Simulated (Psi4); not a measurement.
**UB97-3c/def2-mTZVP (density fitting) run of AlH2Br (SMILES [H][Al]([H])[Br])**

Aim: the electrostatic solvation energy at fixed shape (ddPCM, chloroform) of AlH2Br at UB97-3c/def2-mTZVP (density fitting), from 2 runs. 

Program for the calculation: Psi4 1.11.

1 further run of the same task is left out (set aside as unsound or not needed).

**1. The molecule**

AlH2Br has 4 atoms, charge 0, and is taken as a singlet. SMILES: `[H][Al]([H])[Br]`. The shape comes from GFN2-xTB, which is rough for such elements, and wasn't checked as a minimum.

Bond lengths: Al1–Br4 2.240 Å, Al1–H2 1.534 Å, Al1–H3 1.534 Å. Angles: H2–Al1–Br4 120.8°, H3–Al1–Br4 120.8°, H2–Al1–H3 118.4°.

**2. Energy and one-electron properties at UB97-3c/def2-mTZVP (density fitting)**

run.py reads:

```python
import psi4

psi4.set_memory(1600000000)
psi4.set_num_threads(1)
psi4.core.set_output_file('output.dat', False)

molecule = psi4.geometry("""
0 1
Al     0.085960     0.143320     0.001240
H      1.619870     0.141230     0.011920
H     -0.640600     1.494120    -0.021230
Br    -1.065230    -1.778670     0.008060
symmetry c1
""")

psi4.set_options(dict(reference='uks'))

e, wfn = psi4.energy('B97-3C', return_wfn=True)
psi4.oeprop(wfn, 'DIPOLE', 'ESP_AT_NUCLEI', 'MULLIKEN_CHARGES', 'QUADRUPOLE', 'LOWDIN_CHARGES', title='B97-3C')
print('E =', round(e, 9))
for k, v in sorted(psi4.core.scalar_variables().items()):
    print(f'{k:45s} {v:18.10f}')
```

The run is started by

```sh
python run.py
```

output.dat, cut to the lines that bear on the results:

```text
[...]
  Running in c1 symmetry.
[...]
  Nuclear repulsion =  127.863678834309823
[...]
  Multiplicity = 1
[...]
  Nalpha       = 25
  Nbeta        = 25
[...]
    Number of basis functions: 64
[...]
   @DF-UKS iter   1: -2818.23136234763024   -1.25873e+00   2.59642e-02 DIIS/ADIIS
[...]
   @DF-UKS iter   8: -2818.69527746134236   -7.62275e-08   5.83308e-07 DIIS
[...]
   @S^2 Observed:               -3.197442311E-14
[...]
    Orbital Energies [Eh]
    ---------------------
    Alpha Occupied:
       1A   -480.854965     2A    -61.921700     3A    -55.874307
       4A    -55.872978     5A    -55.872377     6A    -55.387251
       7A     -8.444875     8A     -6.324919     9A     -6.319859
      10A     -6.317977    11A     -3.996197    12A     -2.604653
      13A     -2.597403    14A     -2.593959    15A     -2.531790
      16A     -2.530660    17A     -2.529294    18A     -2.525467
      19A     -2.525340    20A     -0.707987    21A     -0.395008
      22A     -0.313547    23A     -0.297967    24A     -0.280693
      25A     -0.259441
    Alpha Virtual:
[...]
  @DF-UKS Final Energy: -2818.69527746134236
   => Energetics <=
    Nuclear Repulsion Energy =            127.8636788343098232
    One-Electron Energy =               -4177.2587464646994704
    Two-Electron Energy =                1342.4165595769627544
    DFT Exchange-Correlation Energy =    -111.7058970601178203
    Empirical Dispersion Energy =          -0.0108723477973189
    VV10 Nonlocal Energy =                  0.0000000000000000
    Total Energy =                      -2818.6952774613423571
[...]
 Multipole Moments:
 ------------------------------------------------------------------------------------
     Multipole            Electronic (a.u.)      Nuclear  (a.u.)        Total (a.u.)
 ------------------------------------------------------------------------------------
 L = 1.  Multiply by 2.5417464519 to convert [e a0] to [Debye]
 Dipole X            :         -4.0125484            4.2175222            0.2049737
 Dipole Y            :         -6.7005179            7.0422301            0.3417122
 Dipole Z            :          0.0348345           -0.0320442            0.0027903
 Magnitude           :                                                    0.3984837
 L = 2.  Multiply by 1.3450342976 to convert [e a0^2] to [Debye ang]
 Quadrupole XX       :        -90.6677718           64.9345825          -25.7331893
 Quadrupole XY       :        -86.9843751           87.7232184            0.7388433
[...]
  Mulliken Charges: (a.u.)
   Center  Symbol    Alpha    Beta     Spin     Total
       1    AL     6.15485  6.15485  0.00000  0.69030
       2     H     0.58252  0.58252  0.00000 -0.16503
       3     H     0.58253  0.58253  0.00000 -0.16505
       4    BR    17.68011 17.68011  0.00000 -0.36022
   Total alpha = 25.00000, Total beta = 25.00000, Total charge = -0.00000
  Lowdin Charges: (a.u.)
   Center  Symbol    Alpha    Beta     Spin     Total
       1    AL     6.20214  6.20214  0.00000  0.59572
       2     H     0.59531  0.59531  0.00000 -0.19062
[...]
```

On the terminal:

```text
E = -2818.695277461
B973C DISPERSION CORRECTION ENERGY                 -0.0057271284
CURRENT ENERGY                                  -2818.6952774613
CURRENT REFERENCE ENERGY                        -2818.6952774613
DD SOLVATION ENERGY                                 0.0000000000
DFT FUNCTIONAL TOTAL ENERGY                     -2818.6844051135
DFT TOTAL ENERGY                                -2818.6952774613
DFT VV10 ENERGY                                     0.0000000000
DFT XC ENERGY                                    -111.7058970601
DISPERSION CORRECTION ENERGY                       -0.0108723478
ESP AT CENTER 1                                   -44.4916932312
ESP AT CENTER 2                                    -1.1339818333
ESP AT CENTER 3                                    -1.1340158518
ESP AT CENTER 4                                  -175.8775382794
GRID ELECTRONS ALPHA                               25.0000010548
GRID ELECTRONS BETA                                25.0000010548
GRID ELECTRONS TOTAL                               50.0000021096
NUCLEAR REPULSION ENERGY                          127.8636788343
ONE-ELECTRON ENERGY                             -4177.2587464647
PCM POLARIZATION ENERGY                             0.0000000000
PE ENERGY                                           0.0000000000
SCF ITERATION ENERGY                            -2818.6952774613
SCF ITERATIONS                                      8.0000000000
SCF TOTAL ENERGY                                -2818.6952774613
TWO-ELECTRON ENERGY                              1342.4165595770
XC GRID RADIAL POINTS                              75.0000000000
XC GRID SPHERICAL POINTS                          302.0000000000
XC GRID TOTAL POINTS                            86767.0000000000
```

It took 8.1 s on 1 thread of AMD EPYC 7R43 (Zen 3), shared host; peak memory 0.34 GiB.

Atomic charges (e):

| atom | Löwdin | Mulliken |
| --- | --- | --- |
| Al1 | +0.596 | +0.690 |
| H2 | -0.191 | -0.165 |
| H3 | -0.191 | -0.165 |
| Br4 | -0.214 | -0.360 |

(Part 1 of 2 ends here.)
